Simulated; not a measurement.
# C₂H₅BN₂, SMILES NC1=NCB1: vertical spin-state energies

Computed with an electronic-structure code through its Python package.

The cells in order, each with its output:

In [1]:
```python
import dft as az
```

In [2]:
```python
geometry = (
    az.Crystal.molecule()
    .atom("N", [0.3183, -1.5254, -1.2204])
    .atom("C", [-0.0667, -0.5011, -0.2582])
    .atom("N", [-0.9931, -0.4392, 0.7128])
    .atom("C", [-0.4509, 0.8855, 1.0984])
    .atom("B", [0.5141, 0.9504, 0.0419])
    .atom("H", [-0.2483, -2.3702, -1.2613])
    .atom("H", [1.0589, -1.296, -1.9174])
    .atom("H", [-1.2949, 1.641, 0.95])
    .atom("H", [-0.0927, 0.8975, 2.1701])
    .atom("H", [1.3385, 1.7062, -0.3129])
)

calculation = geometry.calculation()
calculation = calculation.basis(gaussian="cc-pVDZ")
calculation = calculation.functional("R2SCAN0")
found = {}
for unpaired in [0, 2]:
    report = calculation.spin("collinear", total=unpaired).run(threads=1, pin="off").report
    s = unpaired / 2
    found[unpaired] = report["free_energy_ev"]
    print(f"2S+1 = {unpaired + 1}: E = {found[unpaired]:.5f} eV, <S^2> = {abs(report['mean_field']['state']['spin_squared']):.3f} (pure state {s * (s + 1):.2f})")
lowest = min(found, key=found.get)
for unpaired, e in found.items():
    print(f"multiplicity {unpaired + 1}: {(e - found[lowest]):.3f} eV above the lowest")
```
```text
2S+1 = 1: E = -5805.13697 eV, <S^2> = 0.000 (pure state 0.00)
2S+1 = 3: E = -5802.91565 eV, <S^2> = 2.015 (pure state 2.00)
multiplicity 1: 0.000 eV above the lowest
multiplicity 3: 2.221 eV above the lowest
```

In order: multiplicity 1 (+0.00 eV) and multiplicity 3 (+2.22 eV), all at the one geometry.

What to keep in mind:
- Total energies depend on the basis set; only differences at equal settings carry meaning.
- The geometry is a force-field or estimated start, not a minimum of this method, and the basis set is short of its limit. All parts are taken at fixed geometry, without zero-point energy.
- The whole script took 31 s on 1 thread of Intel(R) Xeon(R) Platinum 8259CL CPU @ 2.50GHz (Skylake/Cascade Lake) (shared host), peak memory 0.34 GiB.

(Lines on the test bed's own set-up are left out of the output.)
